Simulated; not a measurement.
**C₃H₈Zn: an energy map over bond length C1–C2 and dihedral H5–C1–C2–Zn3**

A grid of calculations on C₃H₈Zn, SMILES C[CH2][Zn][CH3], to see where the energy is lowest and how it rises around there.

Program: an electronic-structure code. Level of theory: RKS PBE0-D4/def2-SVP. These are calculated values, not measurements.

### 1 The starting structure

SMILES `C[CH2][Zn][CH3]`, 12 atoms, charge 0, spin multiplicity 1.

Atoms are counted from 1 here; the program's logs count them from 0.

Bond lengths: C1–C2 1.536 Å, C1–H5 1.111 Å, C1–H6 1.113 Å, C1–H7 1.111 Å, C2–Zn3 1.961 Å, C2–H8 1.113 Å, C2–H9 1.113 Å, Zn3–C4 1.950 Å, C4–H10 1.110 Å, C4–H11 1.110 Å, C4–H12 1.110 Å. Angles: C2–C1–H5 112.2°, C2–C1–H6 112.3°, C2–C1–H7 112.3°, H5–C1–H6 106.5°, H5–C1–H7 106.6°, H6–C1–H7 106.5°, C1–C2–Zn3 114.9°, C1–C2–H8 110.2°, C1–C2–H9 110.2°, Zn3–C2–H8 108.0°, Zn3–C2–H9 107.9°, H8–C2–H9 105.2°, C2–Zn3–C4 179.7°, Zn3–C4–H10 111.3°, Zn3–C4–H11 111.3°, Zn3–C4–H12 111.6°, H10–C4–H11 107.5°, H10–C4–H12 107.5° and more.

Geometry (Å):

```xyz
12
charge 0, multiplicity 1
C    -1.2714    1.5452    0.6525
C    -0.6489    0.2293    1.1426
Zn    0.5075   -0.6710   -0.1596
C     1.6521   -1.5613   -1.4630
H    -1.9022    1.4013   -0.2502
H    -1.9232    2.0170    1.4214
H    -0.5022    2.3004    0.3850
H    -0.0547    0.4061    2.0673
H    -1.4483   -0.4855    1.4421
H     2.3635   -0.8480   -1.9299
H     1.0542   -2.0180   -2.2795
H     2.2506   -2.3708   -0.9947
```

This geometry comes from a loose relaxation at PBE in a small basis, which is not shown.

### 2 Relaxing the molecule

The input, input.yaml:

```yaml
crystal:
  periodic: [false, false, false]
  atoms:
    - { symbol: C, position_ang: [-1.271435, 1.545239, 0.65255] }
    - { symbol: C, position_ang: [-0.648925, 0.229301, 1.142567] }
    - { symbol: Zn, position_ang: [0.507534, -0.670963, -0.15964] }
    - { symbol: C, position_ang: [1.652124, -1.561264, -1.462966] }
    - { symbol: H, position_ang: [-1.902239, 1.401343, -0.250218] }
    - { symbol: H, position_ang: [-1.923222, 2.017032, 1.421368] }
    - { symbol: H, position_ang: [-0.502224, 2.300438, 0.385031] }
    - { symbol: H, position_ang: [-0.054719, 0.406116, 2.067309] }
    - { symbol: H, position_ang: [-1.448266, -0.485518, 1.442079] }
    - { symbol: H, position_ang: [2.363546, -0.848012, -1.92991] }
    - { symbol: H, position_ang: [1.05423, -2.018013, -2.279526] }
    - { symbol: H, position_ang: [2.250595, -2.370799, -0.994743] }
basis:
  gaussian: { orbitals: def2-SVP }
hamiltonian:
  xc: pbe0
  dispersion: d4
output:
  forces: true
relax:
  f_tol: 0.003
  max_steps: 120
```

Started as:

```sh
$ dft run input.yaml --threads 1 --pin off --max-ram 2560MiB --backend cpu --events-out ev --progress --plain --runs-dir out
```

Output, shortened:

```text
Warning: RAYON_NUM_THREADS=1 ignored (pool sized by the plan → 1); use --threads N
[...]
Functional definition: PBE0
[...]
1242 factors; integrals over basis functions are off by at most 2.5e-4 eV
[...]
mean field -51641.07068426 eV, -1897.7743440716 hartree, gradient 2.6e-5 eV, S^2 0.000000; 0 other end points of the search recorded, 0 dependent functions left out
[...]
reference -51641.07071637 eV, -1897.7743452518 hartree; 28, 28 occupied and 85, 85 virtual orbitals, 1242 factors
relax step   1: F+E_penalty+E_count = -51641.22071004 eV  Δ(F+E_penalty+E_count) = +0.000e0 eV  max|allowed force component| = 2.160e-1 eV/Å  Δτ_max = 0.0000 Å  (27 SCF iters, accepted)
[...]
relax step   5: F+E_penalty+E_count = -51641.23051424 eV  Δ(F+E_penalty+E_count) = -1.533e-5 eV  max|allowed force component| = 1.086e-3 eV/Å  Δτ_max = 0.0039 Å  (22 SCF iters, accepted)
[...]
relax step   6: F+E_penalty+E_count = -51641.23051713 eV  Δ(F+E_penalty+E_count) = -2.889e-6 eV  max|allowed force component| = 1.507e-3 eV/Å  Δτ_max = 0.0033 Å  (19 SCF iters, accepted)
1242 factors; integrals over basis functions are off by at most 2.4e-4 eV
mean field -51641.08049548 eV, -1897.7747046273 hartree, gradient 6.7e-5 eV, S^2 0.000000; 1 other end points of the search recorded, 0 dependent functions left out
[...]
reference -51641.08052764 eV, -1897.7747058091 hartree; 28, 28 occupied and 85, 85 virtual orbitals, 1242 factors
Total energy: -51641.23054929 eV, -1897.7802190031 hartree
Atom 0 at    -1.274994     1.546807     0.659638 Å, force     0.000043     0.000529    -0.000677 eV/Å
Atom 1 at    -0.649300     0.234217     1.129830 Å, force    -0.000070    -0.000749     0.001030 eV/Å
Atom 2 at     0.504909    -0.664868    -0.172343 Å, force    -0.000059     0.001024    -0.001507 eV/Å
Atom 3 at     1.654540    -1.564486    -1.462761 Å, force    -0.000515     0.000128     0.000793 eV/Å
Atom 4 at    -1.909293     1.409477    -0.231722 Å, force     0.000186    -0.000081     0.000183 eV/Å
Atom 5 at    -1.914433     2.008262     1.432954 Å, force     0.000370    -0.000466    -0.000166 eV/Å
Atom 6 at    -0.513688     2.298133     0.391998 Å, force    -0.000044    -0.000142     0.000025 eV/Å
Atom 7 at    -0.057289     0.406019     2.047394 Å, force    -0.000156     0.000108     0.000184 eV/Å
Atom 8 at    -1.442119    -0.475716     1.428749 Å, force    -0.000115     0.000056     0.000102 eV/Å
Atom 9 at     2.365276    -0.862265    -1.928934 Å, force    -0.000171    -0.000035     0.000178 eV/Å
Atom 10 at     1.067596    -2.026319    -2.273789 Å, force     0.000089    -0.000042     0.000214 eV/Å
Atom 11 at     2.245793    -2.364361    -0.987114 Å, force     0.000443    -0.000328    -0.000359 eV/Å
Dipole moment:     0.004436    -0.017473     0.015055 e Å
```

Wall time 45 s (1 thread of Arm Neoverse V1, shared host); peak memory 0.26 GiB.

The steps of the relaxation:

| step | energy from step 1 (eV) | largest force component (eV/Å) |
| --- | --- | --- |
| 1 | 0.0000 | 0.2160 |
| 2 | -0.0091 | 0.0577 |
| 3 | -0.0098 | 0.0086 |
| 4 | -0.0098 | 0.0035 |
| 5 | -0.0098 | 0.0011 |
| 6 | -0.0098 | 0.0015 |

Bond lengths before and after, largest changes first:

| bond | before (Å) | after (Å) | change (Å) |
| --- | --- | --- | --- |
| C1–H6 | 1.113 | 1.104 | -0.008 |
| C1–H5 | 1.111 | 1.103 | -0.008 |
| C1–H7 | 1.111 | 1.103 | -0.008 |
| C2–H9 | 1.113 | 1.105 | -0.008 |
| C2–H8 | 1.113 | 1.105 | -0.008 |
| C4–H11 | 1.110 | 1.103 | -0.008 |
| C4–H10 | 1.110 | 1.103 | -0.008 |
| C1–C2 | 1.536 | 1.528 | -0.008 |

### 3 Plan of the scan

The axes are (1) bond length C1–C2: 11 values from 1.253 to 2.292 Å; (2) dihedral H5–C1–C2–Zn3: 11 values from −30 to 150 °.

Nothing else is relaxed (all other coordinates rigid). Energies count from the relaxed molecule at the same level. Points are written as (first, second).

Of the runs on the grid, 3 are shown in the steps below; the others differ only in the two coordinates.

### 4 Grid point (1.565 Å, 60°)

The input, input.yaml:

```yaml
crystal:
  periodic: [false, false, false]
  atoms:
    - { symbol: C, position_ang: [-1.274994, 1.546807, 0.659638] }
    - { symbol: C, position_ang: [-0.634243, 0.20263, 1.141145] }
    - { symbol: Zn, position_ang: [0.520747, -0.695958, -0.160678] }
    - { symbol: C, position_ang: [1.671153, -1.595083, -1.45075] }
    - { symbol: H, position_ang: [-1.909293, 1.409477, -0.231722] }
    - { symbol: H, position_ang: [-1.914433, 2.008262, 1.432954] }
    - { symbol: H, position_ang: [-0.513688, 2.298133, 0.391998] }
    - { symbol: H, position_ang: [-0.042702, 0.374323, 2.059033] }
    - { symbol: H, position_ang: [-1.427082, -0.507509, 1.43952] }
    - { symbol: H, position_ang: [2.381992, -0.892632, -1.91642] }
    - { symbol: H, position_ang: [1.084679, -2.056831, -2.262166] }
    - { symbol: H, position_ang: [2.262316, -2.394965, -0.975002] }
basis:
  gaussian: { orbitals: def2-SVP }
hamiltonian:
  xc: pbe0
  dispersion: d4
output:
  forces: true
```

Started as:

```sh
$ dft run input.yaml --threads 1 --pin off --max-ram 2560MiB --backend cpu --events-out ev --progress --plain --runs-dir out
```

Output, shortened:

```text
Warning: RAYON_NUM_THREADS=1 ignored (pool sized by the plan → 1); use --threads N
[...]
Functional definition: PBE0
[...]
1160 factors; integrals over basis functions are off by at most 1.0e-3 eV
[...]
mean field -51641.06256121 eV, -1897.7740455551 hartree, gradient 3.2e-5 eV, S^2 0.000000; 0 other end points of the search recorded, 0 dependent functions left out
[...]
reference -51641.06259355 eV, -1897.7740467436 hartree; 28, 28 occupied and 85, 85 virtual orbitals, 1160 factors
Total energy: -51641.21214737 eV, -1897.7795427450 hartree
Atom 0 at    -1.274994     1.546807     0.659638 Å, force     0.312497    -0.672472     0.259333 eV/Å
Atom 1 at    -0.634243     0.202630     1.141145 Å, force    -0.320365     0.697831    -0.278048 eV/Å
Atom 2 at     0.520747    -0.695958    -0.160678 Å, force    -0.018885     0.035097    -0.008158 eV/Å
Atom 3 at     1.671153    -1.595083    -1.450750 Å, force    -0.001351    -0.002149     0.005968 eV/Å
Atom 4 at    -1.909293     1.409477    -0.231722 Å, force     0.022790    -0.054323     0.014317 eV/Å
Atom 5 at    -1.914433     2.008262     1.432954 Å, force     0.027230    -0.055030     0.017229 eV/Å
Atom 6 at    -0.513688     2.298133     0.391998 Å, force     0.029464    -0.049666     0.017422 eV/Å
Atom 7 at    -0.042702     0.374323     2.059033 Å, force    -0.020460     0.053538    -0.011810 eV/Å
Atom 8 at    -1.427082    -0.507509     1.439520 Å, force    -0.030854     0.046956    -0.016355 eV/Å
Atom 9 at     2.381992    -0.892632    -1.916420 Å, force    -0.000792     0.000638     0.001078 eV/Å
Atom 10 at     1.084679    -2.056831    -2.262166 Å, force    -0.000259     0.000157     0.000784 eV/Å
Atom 11 at     2.262316    -2.394965    -0.975002 Å, force     0.000984    -0.000577    -0.001760 eV/Å
Dipole moment:     0.004152    -0.017041     0.015051 e Å
```

It took 6.1 s on 1 thread of Arm Neoverse V1, shared host; peak memory 0.23 GiB.

Energy on the map's scale: 1.8 kJ/mol.

### 5 Grid point (2.084 Å, 24°)

The input, input.yaml:

```yaml
crystal:
  periodic: [false, false, false]
  atoms:
    - { symbol: C, position_ang: [-1.274994, 1.546807, 0.659638] }
    - { symbol: C, position_ang: [-0.421751, -0.243139, 1.300827] }
    - { symbol: Zn, position_ang: [-0.241067, -1.630745, -0.069614] }
    - { symbol: C, position_ang: [-0.058083, -3.01549, -1.427974] }
    - { symbol: H, position_ang: [-1.909293, 1.409477, -0.231722] }
    - { symbol: H, position_ang: [-1.914433, 2.008262, 1.432954] }
    - { symbol: H, position_ang: [-0.513688, 2.298133, 0.391998] }
    - { symbol: H, position_ang: [0.58075, -0.052183, 1.725617] }
    - { symbol: H, position_ang: [-1.011473, -0.664329, 2.13554] }
    - { symbol: H, position_ang: [0.373317, -2.613083, -2.359393] }
    - { symbol: H, position_ang: [-1.032982, -3.462978, -1.682696] }
    - { symbol: H, position_ang: [0.599795, -3.831434, -1.085846] }
basis:
  gaussian: { orbitals: def2-SVP }
hamiltonian:
  xc: pbe0
  dispersion: d4
output:
  forces: true
```

Started as:

```sh
$ dft run input.yaml --threads 1 --pin off --max-ram 2560MiB --backend cpu --events-out ev --progress --plain --runs-dir out
```

Output, shortened:

```text
Warning: RAYON_NUM_THREADS=1 ignored (pool sized by the plan → 1); use --threads N
[...]
Functional definition: PBE0
[...]
1157 factors; integrals over basis functions are off by at most 1.2e-3 eV
[...]
mean field -51639.12172468 eV, -1897.7027211282 hartree, gradient 4.0e-5 eV, S^2 0.000000; 0 other end points of the search recorded, 0 dependent functions left out
[...]
reference -51639.12175895 eV, -1897.7027223874 hartree; 28, 28 occupied and 85, 85 virtual orbitals, 1157 factors
Total energy: -51639.27376487 eV, -1897.7083085021 hartree
Atom 0 at    -1.274994     1.546807     0.659638 Å, force     1.048071    -2.247366     0.917384 eV/Å
Atom 1 at    -0.421751    -0.243139     1.300827 Å, force    -1.184376     2.337554    -1.167907 eV/Å
Atom 2 at    -0.241067    -1.630745    -0.069614 Å, force    -0.166908     0.366218    -0.129875 eV/Å
Atom 3 at    -0.058083    -3.015490    -1.427974 Å, force     0.018757    -0.017143     0.052313 eV/Å
Atom 4 at    -1.909293     1.409477    -0.231722 Å, force     0.182597    -0.551857     0.104675 eV/Å
Atom 5 at    -1.914433     2.008262     1.432954 Å, force     0.233240    -0.530065     0.249827 eV/Å
Atom 6 at    -0.513688     2.298133     0.391998 Å, force     0.361863    -0.487072     0.163579 eV/Å
Atom 7 at     0.580750    -0.052183     1.725617 Å, force    -0.151477     0.596289    -0.116910 eV/Å
Atom 8 at    -1.011473    -0.664329     2.135540 Å, force    -0.337180     0.515996    -0.082919 eV/Å
Atom 9 at     0.373317    -2.613083    -2.359393 Å, force    -0.000023     0.014660     0.012184 eV/Å
Atom 10 at    -1.032982    -3.462978    -1.682696 Å, force    -0.000408     0.006700     0.009218 eV/Å
Atom 11 at     0.599795    -3.831434    -1.085846 Å, force    -0.004156    -0.003914    -0.011570 eV/Å
Dipole moment:     0.015762    -0.031156     0.012992 e Å
```

It took 5.8 s on 1 thread of Arm Neoverse V1, shared host; peak memory 0.23 GiB.

That is 189 kJ/mol from the zero.

### 6 Point (1.357 Å, −30°)

The input, input.yaml:

```yaml
crystal:
  periodic: [false, false, false]
  atoms:
    - { symbol: C, position_ang: [-1.274994, 1.546807, 0.659638] }
    - { symbol: C, position_ang: [-0.719403, 0.381281, 1.077149] }
    - { symbol: Zn, position_ang: [-1.768395, -1.232113, 0.712754] }
    - { symbol: C, position_ang: [-2.806557, -2.841175, 0.353193] }
    - { symbol: H, position_ang: [-1.909293, 1.409477, -0.231722] }
    - { symbol: H, position_ang: [-1.914433, 2.008262, 1.432954] }
    - { symbol: H, position_ang: [-0.513688, 2.298133, 0.391998] }
    - { symbol: H, position_ang: [0.276204, 0.251167, 0.614813] }
    - { symbol: H, position_ang: [-0.527212, 0.423461, 2.1649] }
    - { symbol: H, position_ang: [-3.176919, -2.859247, -0.685115] }
    - { symbol: H, position_ang: [-3.683695, -2.912921, 1.0173] }
    - { symbol: H, position_ang: [-2.203729, -3.751961, 0.503816] }
basis:
  gaussian: { orbitals: def2-SVP }
hamiltonian:
  xc: pbe0
  dispersion: d4
output:
  forces: true
```

Started as:

```sh
$ dft run input.yaml --threads 1 --pin off --max-ram 2560MiB --backend cpu --events-out ev --progress --plain --runs-dir out
```

Output, shortened:

```text
Warning: RAYON_NUM_THREADS=1 ignored (pool sized by the plan → 1); use --threads N
[...]
Functional definition: PBE0
[...]
1156 factors; integrals over basis functions are off by at most 1.2e-3 eV
[...]
mean field -51640.37581743 eV, -1897.7488081865 hartree, gradient 3.0e-5 eV, S^2 0.000000; 0 other end points of the search recorded, 0 dependent functions left out
[...]
reference -51640.37584882 eV, -1897.7488093402 hartree; 28, 28 occupied and 85, 85 virtual orbitals, 1156 factors
Total energy: -51640.52796694 eV, -1897.7543995779 hartree
Atom 0 at    -1.274994     1.546807     0.659638 Å, force    -3.061321     5.916677    -2.261837 eV/Å
Atom 1 at    -0.719403     0.381281     1.077149 Å, force     3.116104    -6.068294     2.517871 eV/Å
Atom 2 at    -1.768395    -1.232113     0.712754 Å, force     0.060923    -0.223573     0.161365 eV/Å
Atom 3 at    -2.806557    -2.841175     0.353193 Å, force    -0.034305     0.009708    -0.046517 eV/Å
Atom 4 at    -1.909293     1.409477    -0.231722 Å, force    -0.101022     0.536971    -0.210992 eV/Å
Atom 5 at    -1.914433     2.008262     1.432954 Å, force    -0.157646     0.127213    -0.222352 eV/Å
Atom 6 at    -0.513688     2.298133     0.391998 Å, force    -0.160457     0.390299    -0.034643 eV/Å
Atom 7 at     0.276204     0.251167     0.614813 Å, force     0.038471    -0.412273     0.086068 eV/Å
Atom 8 at    -0.527212     0.423461     2.164900 Å, force     0.293480    -0.279150     0.007245 eV/Å
Atom 9 at    -3.176919    -2.859247    -0.685115 Å, force    -0.007267    -0.013098     0.001090 eV/Å
Atom 10 at    -3.683695    -2.912921     1.017300 Å, force     0.000373     0.005245     0.000477 eV/Å
Atom 11 at    -2.203729    -3.751961     0.503816 Å, force     0.012665     0.010275     0.002225 eV/Å
Dipole moment:     0.018801    -0.016044     0.012041 e Å
```

Run time: 6.1 s. Hardware: 1 thread of Arm Neoverse V1, shared host; peak memory 0.23 GiB.

Energy on the map's scale: 68 kJ/mol.

### 7 All points together

121 points were computed. Energies in kJ/mol, from the relaxed molecule at the same level:

```csv
"dihedral H5–C1–C2–Zn3 (°) ↓, bond length C1–C2 (Å) →",1.253,1.357,1.461,1.565,1.669,1.773,1.877,1.981,2.084,2.188,2.292
150,193,68,16,8,26,59,100,144,189,233,275
132,207,78,22,12,29,61,102,145,189,233,276
114,210,79,24,13,30,62,102,145,189,233,276
96,198,72,18,9,27,60,101,144,189,233,275
78,183,61,11,4,24,58,99,143,188,232,275
60,176,56,7,2,22,56,98,143,188,232,275
42,183,61,11,4,24,58,99,143,188,232,275
24,198,71,18,9,27,60,101,144,189,233,275
6,210,79,24,13,30,62,102,145,189,233,276
−12,207,78,22,12,29,61,102,145,189,233,276
−30,193,68,16,8,26,59,100,144,189,233,275
```

The dipole moment (D) at each point:

```csv
"dihedral H5–C1–C2–Zn3 (°) ↓, bond length C1–C2 (Å) →",1.253,1.357,1.461,1.565,1.669,1.773,1.877,1.981,2.084,2.188,2.292
150,0.153,0.132,0.120,0.113,0.112,0.116,0.128,0.149,0.178,0.215,0.258
132,0.154,0.135,0.123,0.116,0.114,0.117,0.129,0.150,0.179,0.215,0.258
114,0.155,0.135,0.123,0.116,0.114,0.118,0.129,0.150,0.179,0.216,0.259
96,0.154,0.133,0.121,0.114,0.112,0.117,0.129,0.150,0.179,0.216,0.259
78,0.155,0.132,0.119,0.112,0.111,0.115,0.128,0.149,0.179,0.216,0.258
60,0.156,0.132,0.118,0.111,0.110,0.115,0.128,0.149,0.179,0.215,0.258
42,0.155,0.132,0.119,0.112,0.111,0.115,0.128,0.149,0.179,0.216,0.258
24,0.154,0.133,0.121,0.114,0.112,0.117,0.129,0.150,0.179,0.216,0.259
6,0.155,0.135,0.123,0.116,0.114,0.118,0.129,0.150,0.179,0.216,0.259
−12,0.154,0.135,0.123,0.116,0.114,0.117,0.129,0.150,0.179,0.215,0.258
−30,0.153,0.132,0.120,0.113,0.112,0.116,0.128,0.149,0.178,0.215,0.258
```

### 8 Outcome

| quantity | value |
| --- | --- |
| lowest point | (1.565 Å, 60°), 1.8 kJ/mol |
| highest computed point | (2.292 Å, 114°), 274 kJ/mol above the lowest |
| dipole moment (D) | 0.110 at (1.669 Å, 60°) to 0.259 at (2.292 Å, 96°); 0.111 at the lowest point |
| time for the whole task | 14 min on 1 thread, shared host |

What this shows: The lowest computed point is at (1.565 Å, 60°), 1.8 kJ/mol from the relaxed molecule at the same level. The grid is coarse, so the true minimum lies between grid points and may sit elsewhere than the lowest one. No other kind of well shows on this grid. The highest computed point, (2.292 Å, 114°), lies 274 kJ/mol above the lowest. Round the minimum the two coordinates are nearly uncoupled.
